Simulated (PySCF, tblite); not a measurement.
# AlH3: bond homolysis

What do calculations give for the bond homolysis of AlH3 (`[AlH3]`)?

Computed with tblite 0.8.0 and PySCF 2.14.0 and routines of our own; the level stands in each step. Atoms count from 0.

## Step 1: The starting structure

4 atoms, charge 0, multiplicity 1; geometry from: start built from the parent or by distance geometry.

## Step 2: Geometry optimisation with GFN2-xTB

What the job is given:

```
{"job": {"kind": "relax", "xc": "GFN2-xTB", "basis": "xTB"}, "charge": 0, "multiplicity": 1}
Al    -0.000100    -0.004000     0.069700
H      1.550600    -0.140700    -0.049500
H     -0.888900    -1.331700    -0.020900
H     -0.641100     1.486000    -0.045000
```

On the command line:

```
OMP_NUM_THREADS=1 python redox_run.py task.json out
```

One launch serves the whole session: the jobs run in the order shown.

Output:

```text
step      E/eV     max force
  0     -70.34494    0.766
  1     -70.36303    0.638
  2     -70.40878    0.495
  3     -70.41232    0.314
  4     -70.41573    0.078
  5     -70.41614    0.097
  6     -70.41671    0.098
  7     -70.41730    0.071
  8     -70.41777    0.059
  9     -70.41796    0.042
 10     -70.41805    0.030
 11     -70.41812    0.022
 12     -70.41818    0.014
 13     -70.41820    0.009
```

Step by step:

```csv
step,energy from step 0 (eV),largest force (eV/Å)
0,0.0000,0.7659
1,-0.0181,0.6381
2,-0.0638,0.4951
3,-0.0674,0.3140
4,-0.0708,0.0781
5,-0.0712,0.0972
6,-0.0718,0.0976
7,-0.0724,0.0714
8,-0.0728,0.0593
9,-0.0730,0.0421
10,-0.0731,0.0305
11,-0.0732,0.0223
12,-0.0732,0.0144
13,-0.0733,0.0091
```

Distances of close pairs at the start and the end, largest changes first:

```csv
bond,before (Å),after (Å),change (Å)
Al0–H3,1.626,1.553,-0.073
Al0–H2,1.600,1.553,-0.048
Al0–H1,1.561,1.553,-0.008
```

The next job starts from the end point, and lists it.

## Step 3: Harmonic vibrations with GFN2-xTB

What the job is given:

```
{"job": {"kind": "ir", "xc": "GFN2-xTB", "basis": "xTB"}, "charge": 0, "multiplicity": 1}
Al     0.004836     0.002182    -0.011008
H      1.551815    -0.138219    -0.024037
H     -0.889727    -1.266898     0.005813
H     -0.646456     1.412480    -0.016476
```

Output:

```text
mode    cm-1     km/mol
  1     765.3    226.45
  2     765.9    226.39
  3     767.8    227.44
  4    1733.0      0.96
  5    1761.2    390.81
  6    1763.5    389.88
ZPE 45.199  H(298)-E 55.827  G(298)-E -5.872 kJ/mol  S 206.94 J/(mol K)
```

Which atoms move in the most intense modes:

```csv
cm⁻¹,km/mol,atoms
765,226.4,"H2 62 %, H3 24 %"
766,226.4,"H1 55 %, H3 39 %"
768,227.4,"H2 30 %, H3 30 %, H1 30 %, Al0 10 %"
1733,1.0,"H3 36 %, H1 35 %, H2 29 %"
1761,390.8,"H1 48 %, H3 47 %"
1764,389.9,"H2 67 %, H3 14 %, H1 13 %"
```

## Step 4: Optimising the geometry at PBE0-D3(BJ)/def2-SVP

What the job is given:

```
{"job": {"xc": "PBE0", "basis": "def2-SVP", "d3": "d3bj", "grid": 1, "kind": "geom"}, "charge": 0, "multiplicity": 1}
Al     0.004836     0.002182    -0.011008
H      1.551815    -0.138219    -0.024037
H     -0.889727    -1.266898     0.005813
H     -0.646456     1.412480    -0.016476
```

Output:

```text
step   0  E = -243.99198487  max force = 0.010648
step   1  E = -243.99296840  max force = 0.003285
step   2  E = -243.99308707  max force = 0.000238
step   3  E = -243.99308801  max force = 0.000019
optimisation converged
```

Run time: 0.8 s. Hardware: 1 thread of Arm Neoverse V2, shared host.

The steps of the relaxation:

```csv
step,energy from step 0 (eV),largest force component (eV/Å)
0,0.0000,0.5475
1,-0.0268,0.1689
2,-0.0300,0.0122
3,-0.0300,0.0010
```

Close pairs (by a distance rule), those that changed most:

```csv
bond,before (Å),after (Å),change (Å)
Al0–H2,1.553,1.590,+0.038
Al0–H1,1.553,1.590,+0.037
Al0–H3,1.553,1.590,+0.037
```

The end geometry stands in the next job.

```csv
at the end point,value
point group (found at 0.08 Å tolerance),D3h
"rotational constants (GHz, main isotopes)","132.2, 132.2, 66.095"
dipole moment (D),0.00
```

## Step 5: Harmonic vibrations (AlH₃): PBE0-D3(BJ)/def2-SVP

What the job is given:

```
{"job": {"xc": "PBE0", "basis": "def2-SVP", "d3": "d3bj", "grid": 2, "kind": "hessian"}, "charge": 0, "multiplicity": 1}
Al     0.005023     0.002228    -0.011489
H      1.588099    -0.148019    -0.025992
H     -0.916806    -1.293490     0.008773
H     -0.656045     1.448552    -0.017229
```

Output:

```text
coarse grid: 3488 points
cycle   1  E = -243.9529567337  dE = -2.694e-01  |g| = 1.273e-01  |ddm| = 1.597e+00
cycle   2  E = -243.9585248827  dE = -5.568e-03  |g| = 3.901e-02  |ddm| = 2.248e-01
cycle   3  E = -243.9591570440  dE = -6.322e-04  |g| = 4.756e-03  |ddm| = 8.113e-02
cycle   4  E = -243.9591655550  dE = -8.511e-06  |g| = 4.192e-04  |ddm| = 8.418e-03
final grid: 28008 points
cycle   5  E = -243.9930867671  dE = -7.234e-07  |g| = 1.506e-04  |ddm| = 2.310e-03
cycle   6  E = -243.9930867761  dE = -8.971e-09  |g| = 4.778e-05  |ddm| = 4.239e-04
cycle   7  E = -243.9930867771  dE = -1.055e-09  |g| = 8.603e-06  |ddm| = 1.066e-04
cycle   8  E = -243.9930867771  dE = -2.524e-11  |g| = 4.463e-07  |ddm| = 1.695e-05
converged SCF energy = -243.9930867771

mode    cm-1
  1     707.6
  2     790.0
  3     790.1
  4    1933.2
  5    1941.3
  6    1941.4
ZPE 48.471  H(298)-E 59.107  G(298)-E -2.782 kJ/mol  S 207.58 J/(mol K)
```

Wall time 2.1 s (1 thread of Arm Neoverse V2, shared host).

Zero-point energy 48.47 kJ/mol (xTB gave 45.20).

## Step 6: Single point (AlH3): M06-2X/def2-TZVP

Geometry: PBE0-D3(BJ)/def2-SVP.

What the job is given:

```
{"job": {"kind": "sp", "xc": "M06-2X", "basis": "def2-TZVP", "grid": 3}, "charge": 0, "multiplicity": 1}
Al     0.005023     0.002228    -0.011489
H      1.588099    -0.148019    -0.025992
H     -0.916806    -1.293490     0.008773
H     -0.656045     1.448552    -0.017229
```

Output:

```text
coarse grid: 13768 points
cycle   1  E = -244.1645406923  dE = -2.880e-01  |g| = 1.238e-01  |ddm| = 1.271e+00
cycle   2  E = -244.1694008690  dE = -4.860e-03  |g| = 4.647e-02  |ddm| = 1.786e-01
cycle   3  E = -244.1697133613  dE = -3.125e-04  |g| = 1.015e-02  |ddm| = 4.646e-02
cycle   4  E = -244.1697343348  dE = -2.097e-05  |g| = 1.503e-03  |ddm| = 1.205e-02
cycle   5  E = -244.1697351719  dE = -8.371e-07  |g| = 1.885e-04  |ddm| = 1.966e-03
final grid: 48608 points
cycle   6  E = -244.1692172093  dE = -1.557e-06  |g| = 4.373e-04  |ddm| = 2.686e-03
cycle   7  E = -244.1692172451  dE = -3.580e-08  |g| = 9.320e-05  |ddm| = 4.350e-04
cycle   8  E = -244.1692172470  dE = -1.856e-09  |g| = 2.305e-05  |ddm| = 7.765e-05
converged SCF energy = -244.1692172470
```

Run time: 0.67 s. Hardware: 1 thread of Arm Neoverse V2, shared host.

## Step 7: Bond homolysis: M06-2X/def2-TZVP

This step combines the energies above: geometries from PBE0-D3(BJ)/def2-SVP, zero-point and thermal terms from PBE0-D3(BJ)/def2-SVP.

What the job is given:

```
{"job": {"kind": "bd", "cap": 8, "geom": {"xc": "PBE0", "basis": "def2-SVP", "d3": "d3bj", "grid": 1}, "hess": 1, "level": {"xc": "M06-2X", "basis": "def2-TZVP", "grid": 3}}, "charge": 0, "multiplicity": 1}
Al     0.005023     0.002228    -0.011489
H      1.588099    -0.148019    -0.025992
H     -0.916806    -1.293490     0.008773
H     -0.656045     1.448552    -0.017229
```

Output (the driver's rows laid out field by field):

```text
homolysis bond by bond, M06-2X/def2-TZVP // PBE0-D3(BJ)/def2-SVP

row 1
  atoms                   0 1
  elements                Al H
  length                  1.5903
  fragments               formula AlH2, charge 0, multiplicity 2, smiles [AlH2], kept yes, pieces 1, point_group C2v, largest_spin Al 0.861; formula H, charge 0, multiplicity 2, smiles [H], kept yes, pieces 1
  electronic              353.88
  zero_kelvin             332.14
  enthalpy                337.86
  free_energy             301.81
```

Wall time 8.3 s (1 thread of Arm Neoverse V2, shared host).

Some single points behind these values are not shown above.

Dissociation energies (kJ/mol, gas phase, 298 K for the thermal columns):

```csv
bond,fragments,electronic,enthalpy,free energy
Al0–H1,[AlH2] + [H],353.9,337.9,301.8
```

## Step 8: Single point (AlH3): wavefunction

Geometry: PBE0-D3(BJ)/def2-SVP.

What the job is given:

```
{"job": {"kind": "sp", "xc": "CCSD(T)", "basis": "aug-cc-pVTZ", "grid": 2}, "charge": 0, "multiplicity": 1}
Al     0.005023     0.002228    -0.011489
H      1.588099    -0.148019    -0.025992
H     -0.916806    -1.293490     0.008773
H     -0.656045     1.448552    -0.017229
```

Method: wavefunction single point, frozen core, gas phase.

Output:

```text
final grid: 28008 points
cycle   1  E = -243.6286867882  dE = -3.912e-01  |g| = 1.676e-01  |ddm| = 2.853e+00
cycle   2  E = -243.6432756285  dE = -1.459e-02  |g| = 4.299e-02  |ddm| = 6.014e-01
cycle   3  E = -243.6443703893  dE = -1.095e-03  |g| = 9.839e-03  |ddm| = 1.663e-01
cycle   4  E = -243.6444073395  dE = -3.695e-05  |g| = 1.016e-03  |ddm| = 3.037e-02
cycle   5  E = -243.6444081015  dE = -7.620e-07  |g| = 8.565e-05  |ddm| = 5.263e-03
cycle   6  E = -243.6444081055  dE = -3.986e-09  |g| = 6.212e-06  |ddm| = 7.767e-04
converged SCF energy = -243.6444081055
E(HF, exact integrals) = -243.6444032578
E(MP2) = -243.7402410848
E(CCSD) = -243.7634468333
E(CCSD(T)) = -243.7651198431
T1 diagnostic = 0.0083
```

Run time: 16 s. Hardware: 1 thread of Arm Neoverse V2, shared host; peak memory 1.2 GiB.

## Step 9: Single point (H radical): wavefunction

Geometry: atom.

What the job is given:

```
{"job": {"kind": "sp", "xc": "CCSD(T)", "basis": "aug-cc-pVTZ", "grid": 2}, "charge": 0, "multiplicity": 2}
H      0.000000     0.000000     0.000000
```

Level: wavefunction single point, frozen core, gas phase.

Output:

```text
final grid: 5376 points
cycle   1  E = -0.4886161531  dE = -1.657e-01  |g| = 7.409e-02  |ddm| = 9.514e-01
cycle   2  E = -0.4980704924  dE = -9.454e-03  |g| = 2.929e-02  |ddm| = 2.429e-01
cycle   3  E = -0.4998202702  dE = -1.750e-03  |g| = 7.675e-04  |ddm| = 1.592e-01
cycle   4  E = -0.4998211564  dE = -8.863e-07  |g| = 9.342e-05  |ddm| = 4.419e-03
cycle   5  E = -0.4998211760  dE = -1.953e-08  |g| = 8.877e-06  |ddm| = 5.878e-04
cycle   6  E = -0.4998211760  dE = -5.757e-11  |g| = 2.839e-08  |ddm| = 5.007e-05
converged SCF energy = -0.4998211760
E(HF, exact integrals) = -0.4998211760
```

It took 0.03 s on 1 thread of Arm Neoverse V2, shared host.

## Step 10: Bond homolysis: CCSD(T)/aug-cc-pVTZ

This step combines the energies above: geometries from PBE0-D3(BJ)/def2-SVP, zero-point and thermal terms from PBE0-D3(BJ)/def2-SVP.

What the job is given:

```
{"job": {"kind": "bd", "cap": 8, "geom": {"xc": "PBE0", "basis": "def2-SVP", "d3": "d3bj", "grid": 1}, "hess": 1, "level": {"xc": "CCSD(T)", "basis": "aug-cc-pVTZ"}}, "charge": 0, "multiplicity": 1}
Al     0.005023     0.002228    -0.011489
H      1.588099    -0.148019    -0.025992
H     -0.916806    -1.293490     0.008773
H     -0.656045     1.448552    -0.017229
```

Output (the driver's rows laid out field by field):

```text
homolysis bond by bond, CCSD(T)/aug-cc-pVTZ // PBE0-D3(BJ)/def2-SVP

row 1
  atoms                   0 1
  elements                Al H
  length                  1.5903
  fragments               formula AlH2, charge 0, multiplicity 2, smiles [AlH2], kept yes, pieces 1, point_group C2v, largest_spin Al 0.879; formula H, charge 0, multiplicity 2, smiles [H], kept yes, pieces 1
  electronic              364.89
  zero_kelvin             343.14
  enthalpy                348.86
  free_energy             312.81
```

It took 46 s on 1 thread of Arm Neoverse V2, shared host.

Some single points behind these values are not shown above.

Dissociation energies (kJ/mol, gas phase, 298 K for the thermal columns):

```csv
bond,fragments,electronic,enthalpy,free energy
Al0–H1,[AlH2] + [H],364.9,348.9,312.8
```

## Step 11: Single point (AlH3): wavefunction

Geometry: PBE0-D3(BJ)/def2-SVP.

What the job is given:

```
{"job": {"kind": "sp", "xc": "MP2", "basis": "aug-cc-pVTZ", "grid": 2}, "charge": 0, "multiplicity": 1}
Al     0.005023     0.002228    -0.011489
H      1.588099    -0.148019    -0.025992
H     -0.916806    -1.293490     0.008773
H     -0.656045     1.448552    -0.017229
```

Level: wavefunction single point, frozen core, gas phase.

Output:

```text
final grid: 28008 points
cycle   1  E = -243.6286867882  dE = -3.912e-01  |g| = 1.676e-01  |ddm| = 2.853e+00
cycle   2  E = -243.6432756285  dE = -1.459e-02  |g| = 4.299e-02  |ddm| = 6.014e-01
cycle   3  E = -243.6443703893  dE = -1.095e-03  |g| = 9.839e-03  |ddm| = 1.663e-01
cycle   4  E = -243.6444073395  dE = -3.695e-05  |g| = 1.016e-03  |ddm| = 3.037e-02
cycle   5  E = -243.6444081015  dE = -7.620e-07  |g| = 8.565e-05  |ddm| = 5.263e-03
cycle   6  E = -243.6444081055  dE = -3.986e-09  |g| = 6.212e-06  |ddm| = 7.767e-04
converged SCF energy = -243.6444081055
E(HF, exact integrals) = -243.6444032578
E(MP2) = -243.7402410856
```

Wall time 1.7 s (1 thread of Arm Neoverse V2, shared host).

## Step 12: Single point (H radical): wavefunction

Geometry: atom.

What the job is given:

```
{"job": {"kind": "sp", "xc": "MP2", "basis": "aug-cc-pVTZ", "grid": 2}, "charge": 0, "multiplicity": 2}
H      0.000000     0.000000     0.000000
```

Level: wavefunction single point, frozen core, gas phase.

Output:

```text
final grid: 5376 points
cycle   1  E = -0.4886161531  dE = -1.657e-01  |g| = 7.409e-02  |ddm| = 9.514e-01
cycle   2  E = -0.4980704924  dE = -9.454e-03  |g| = 2.929e-02  |ddm| = 2.429e-01
cycle   3  E = -0.4998202702  dE = -1.750e-03  |g| = 7.675e-04  |ddm| = 1.592e-01
cycle   4  E = -0.4998211564  dE = -8.863e-07  |g| = 9.342e-05  |ddm| = 4.419e-03
cycle   5  E = -0.4998211760  dE = -1.953e-08  |g| = 8.877e-06  |ddm| = 5.878e-04
cycle   6  E = -0.4998211760  dE = -5.757e-11  |g| = 2.839e-08  |ddm| = 5.007e-05
converged SCF energy = -0.4998211760
E(HF, exact integrals) = -0.4998211760
```

It took 0.02 s on 1 thread of Arm Neoverse V2, shared host.

## Step 13: Bond homolysis: MP2/aug-cc-pVTZ

This step combines the energies above: geometries from PBE0-D3(BJ)/def2-SVP, zero-point and thermal terms from PBE0-D3(BJ)/def2-SVP.

What the job is given:

```
{"job": {"kind": "bd", "cap": 8, "geom": {"xc": "PBE0", "basis": "def2-SVP", "d3": "d3bj", "grid": 1}, "hess": 1, "level": {"xc": "MP2", "basis": "aug-cc-pVTZ"}}, "charge": 0, "multiplicity": 1}
Al     0.005023     0.002228    -0.011489
H      1.588099    -0.148019    -0.025992
H     -0.916806    -1.293490     0.008773
H     -0.656045     1.448552    -0.017229
```

Output (the driver's rows laid out field by field):

```text
homolysis bond by bond, MP2/aug-cc-pVTZ // PBE0-D3(BJ)/def2-SVP

row 1
  atoms                   0 1
  elements                Al H
  length                  1.5903
  fragments               formula AlH2, charge 0, multiplicity 2, smiles [AlH2], kept yes, pieces 1, point_group C2v, largest_spin Al 0.879; formula H, charge 0, multiplicity 2, smiles [H], kept yes, pieces 1
  electronic              352.84
  zero_kelvin             331.1
  enthalpy                336.82
  free_energy             300.77
```

Wall time 3.3 s (1 thread of Arm Neoverse V2, shared host).

Some single points behind these values are not shown above.

Dissociation energies (kJ/mol, gas phase, 298 K for the thermal columns):

```csv
bond,fragments,electronic,enthalpy,free energy
Al0–H1,[AlH2] + [H],352.8,336.8,300.8
```

## Step 14: Single point (AlH₃): HF/aug-cc-pVTZ

Geometry: PBE0-D3(BJ)/def2-SVP.

What the job is given:

```
{"job": {"kind": "sp", "xc": "HF", "basis": "aug-cc-pVTZ", "grid": 2}, "charge": 0, "multiplicity": 1}
Al     0.005023     0.002228    -0.011489
H      1.588099    -0.148019    -0.025992
H     -0.916806    -1.293490     0.008773
H     -0.656045     1.448552    -0.017229
```

Output:

```text
final grid: 28008 points
cycle   1  E = -243.6286867882  dE = -3.912e-01  |g| = 1.676e-01  |ddm| = 2.853e+00
cycle   2  E = -243.6432756285  dE = -1.459e-02  |g| = 4.299e-02  |ddm| = 6.014e-01
cycle   3  E = -243.6443703893  dE = -1.095e-03  |g| = 9.839e-03  |ddm| = 1.663e-01
cycle   4  E = -243.6444073395  dE = -3.695e-05  |g| = 1.016e-03  |ddm| = 3.037e-02
cycle   5  E = -243.6444081015  dE = -7.620e-07  |g| = 8.565e-05  |ddm| = 5.263e-03
cycle   6  E = -243.6444081055  dE = -3.986e-09  |g| = 6.212e-06  |ddm| = 7.767e-04
converged SCF energy = -243.6444081055
```

It took 0.18 s on 1 thread of Arm Neoverse V2, shared host.

## Step 15: Single point (H radical): HF/aug-cc-pVTZ

Geometry: atom.

What the job is given:

```
{"job": {"kind": "sp", "xc": "HF", "basis": "aug-cc-pVTZ", "grid": 2}, "charge": 0, "multiplicity": 2}
H      0.000000     0.000000     0.000000
```

Output:

```text
final grid: 5376 points
cycle   1  E = -0.4886161531  dE = -1.657e-01  |g| = 7.409e-02  |ddm| = 9.514e-01
cycle   2  E = -0.4980704924  dE = -9.454e-03  |g| = 2.929e-02  |ddm| = 2.429e-01
cycle   3  E = -0.4998202702  dE = -1.750e-03  |g| = 7.675e-04  |ddm| = 1.592e-01
cycle   4  E = -0.4998211564  dE = -8.863e-07  |g| = 9.342e-05  |ddm| = 4.419e-03
cycle   5  E = -0.4998211760  dE = -1.953e-08  |g| = 8.877e-06  |ddm| = 5.878e-04
cycle   6  E = -0.4998211760  dE = -5.757e-11  |g| = 2.839e-08  |ddm| = 5.007e-05
converged SCF energy = -0.4998211760
```

It took 0.02 s on 1 thread of Arm Neoverse V2, shared host.

## Step 16: Bond homolysis: HF/aug-cc-pVTZ

This step combines the energies above: geometries from PBE0-D3(BJ)/def2-SVP, zero-point and thermal terms from PBE0-D3(BJ)/def2-SVP.

What the job is given:

```
{"job": {"kind": "bd", "cap": 8, "geom": {"xc": "PBE0", "basis": "def2-SVP", "d3": "d3bj", "grid": 1}, "hess": 1, "level": {"xc": "HF", "basis": "aug-cc-pVTZ"}}, "charge": 0, "multiplicity": 1}
Al     0.005023     0.002228    -0.011489
H      1.588099    -0.148019    -0.025992
H     -0.916806    -1.293490     0.008773
H     -0.656045     1.448552    -0.017229
```

Output (the driver's rows laid out field by field):

```text
homolysis bond by bond, HF/aug-cc-pVTZ // PBE0-D3(BJ)/def2-SVP

row 1
  atoms                   0 1
  elements                Al H
  length                  1.5903
  fragments               formula AlH2, charge 0, multiplicity 2, smiles [AlH2], kept yes, pieces 1, point_group C2v, largest_spin Al 0.879; formula H, charge 0, multiplicity 2, smiles [H], kept yes, pieces 1
  electronic              283.38
  zero_kelvin             261.63
  enthalpy                267.35
  free_energy             231.3
```

It took 0.59 s on 1 thread of Arm Neoverse V2, shared host.

Some single points behind these values are not shown above.

Dissociation energies (kJ/mol, gas phase, 298 K for the thermal columns):

```csv
bond,fragments,electronic,enthalpy,free energy
Al0–H1,[AlH2] + [H],283.4,267.4,231.3
```

## Step 17: Summary of results

```
                                        quantity                      value
       strongest single infrared mode (GFN2-xTB)      1761 cm⁻¹, 391 km/mol
                    zero-point energy (GFN2-xTB)              10.8 kcal/mol
                                     point group                        D3h
            rotational constants (main isotopes)  132.22, 132.16, 66.10 GHz
   bond enthalpy (ΔH), Al0–H1 (M06-2X/def2-TZVP)               337.9 kJ/mol
bond enthalpy (ΔH), Al0–H1 (CCSD(T)/aug-cc-pVTZ)               348.9 kJ/mol
    bond enthalpy (ΔH), Al0–H1 (MP2/aug-cc-pVTZ)               336.8 kJ/mol
     bond enthalpy (ΔH), Al0–H1 (HF/aug-cc-pVTZ)               267.4 kJ/mol
```

No mode is imaginary among the 6: a minimum at this level. GFN2-xTB is a fitted tight-binding method: band positions and strengths are rough. Its intensities can rank the bands wrongly. Over 3 steps the energy fell by 0.030 eV; of the close pairs, Al0–H2 changed most, 1.553 to 1.590 Å (PBE0/def2-SVP). The bond enthalpy (ΔH) at Al0–H1 is 337.9 kJ/mol at M06-2X/def2-TZVP; zero-point and thermal terms move it by -16.0 kJ/mol from the electronic value. Hartree-Fock lacks correlation, so its bond and fragment energies are far off.
